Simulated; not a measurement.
# ZrNi5: a relaxation

The task: find the equilibrium cell of ZrNi5, and whether it has a gap.

The COD entry's cell or inner coordinates are ideal or old and differ from later refinements, so a difference from it is no clean test against experiment.

Computed with an electronic-structure code (DFT r2SCAN, scalar-relativistic, plane waves, PAW, unless a step's input says otherwise).

Symmetry: F-43m, No. 216, cubic system. The conventional cell has a = 6.702 Å, b = 6.702 Å, c = 6.702 Å, α = 90.00°, β = 90.00°, γ = 90.00°. Zr (site symmetry -43m) has 16 Ni at 2.78 to 2.90 Å in its first shell of neighbours. Ni (site symmetry -43m) is surrounded by 12 Ni at 2.78 Å and 4 Zr at 2.90 Å. Ni (site symmetry 3m) has 9 Ni at 2.37 to 2.78 Å and 3 Zr at 2.78 Å in its first shell of neighbours.

As a file:

```cif
data_structure
_symmetry_space_group_name_H-M 'P 1'
_symmetry_Int_Tables_number 1
_cell_length_a 4.7390
_cell_length_b 4.7390
_cell_length_c 4.7390
_cell_angle_alpha 60.000
_cell_angle_beta 60.000
_cell_angle_gamma 60.000
_cell_volume 75.26
loop_
_atom_site_label
_atom_site_type_symbol
_atom_site_fract_x
_atom_site_fract_y
_atom_site_fract_z
_atom_site_occupancy
Zr1 Zr 0.00000 0.00000 0.00000 1
Ni1 Ni 0.75000 0.75000 0.75000 1
Ni2 Ni 0.37500 0.87500 0.37500 1
Ni3 Ni 0.37500 0.37500 0.87500 1
Ni4 Ni 0.37500 0.37500 0.37500 1
Ni5 Ni 0.87500 0.37500 0.37500 1
```

Source of the structure: the Crystallography Open Database.

The structure above is the start of the run; the results belong to its end.

| quantity | value |
| --- | --- |
| relaxed cell (conventional) | a = 6.648 Å, b = 6.648 Å, c = 6.648 Å, α = 90.00°, β = 90.00°, γ = 90.00° |
| space group (0.01 Å) | F-43m (No. 216) |
| volume | 12.24 Å³/atom |
| formation energy (elements from runs with the same settings, not shown) | -0.30 eV/atom |
| total moment | 1.55 μB/cell |
| energy, smearing taken to zero | -5570.5501 eV/atom |
| gap on the mesh | none (metal) |
| remaining pressure | -0.04 GPa |

Relaxation lowered the volume by 2.4 %. The start is a reported cell, which holds thermal expansion that this zero-temperature run lacks. The mesh shows no gap. The largest site moment is 0.69 μB. Other magnetic orders or occupations could lie lower; they were not searched in full. The small moment in this metal comes from r2SCAN alone, which enlarges such moments; no other functional was run here.

Q: Write the input and the launch command of the relaxation that these results rest on.

A: The one used for the relaxation. It is one of several that fit.

input.yaml reads:

```yaml
crystal:
  lattice:
    - [0.0, 3.351, 3.351]
    - [3.351, 0.0, 3.351]
    - [3.351, 3.351, 0.0]
  atoms:
    - { symbol: Zr, position: [0.0, 0.0, 0.0], spin: -0.13 }
    - { symbol: Ni, position: [0.75, 0.75, 0.75], spin: 0.79 }
    - { symbol: Ni, position: [0.375, 0.875, 0.375], spin: 0.38 }
    - { symbol: Ni, position: [0.375, 0.375, 0.875], spin: 0.38 }
    - { symbol: Ni, position: [0.375, 0.375, 0.375], spin: 0.38 }
    - { symbol: Ni, position: [0.875, 0.375, 0.375], spin: 0.38 }
basis:
  ecutwfc: 500
kpoints:
  mp_grid: { grid: [10, 10, 10] }
hamiltonian:
  xc: r2scan
scf:
  occupations: { method: gaussian, width: 0.1 }
output:
  forces: true
  stress: true
  eigenvalues: true
  populations: true
magnetization:
  spin_polarized: true
relax:
  adjacent_minimum: "off"
  f_tol: 0.005
  max_steps: 80
  cell: { stress_tol: 0.05 }
```

Run with:

```sh
$ dft run input.yaml --threads 1 --pin off --max-ram 2560MiB --backend cpu --events-out ev --progress --plain --runs-dir out
```

Wall times with 6 atoms in the input: r2SCAN single point, 79 s; r2SCAN cell relaxation, 15 min. They ran on one thread of Arm Neoverse V2. This isn't a like-for-like benchmark. The hosts were shared with other jobs. The program was a development build.
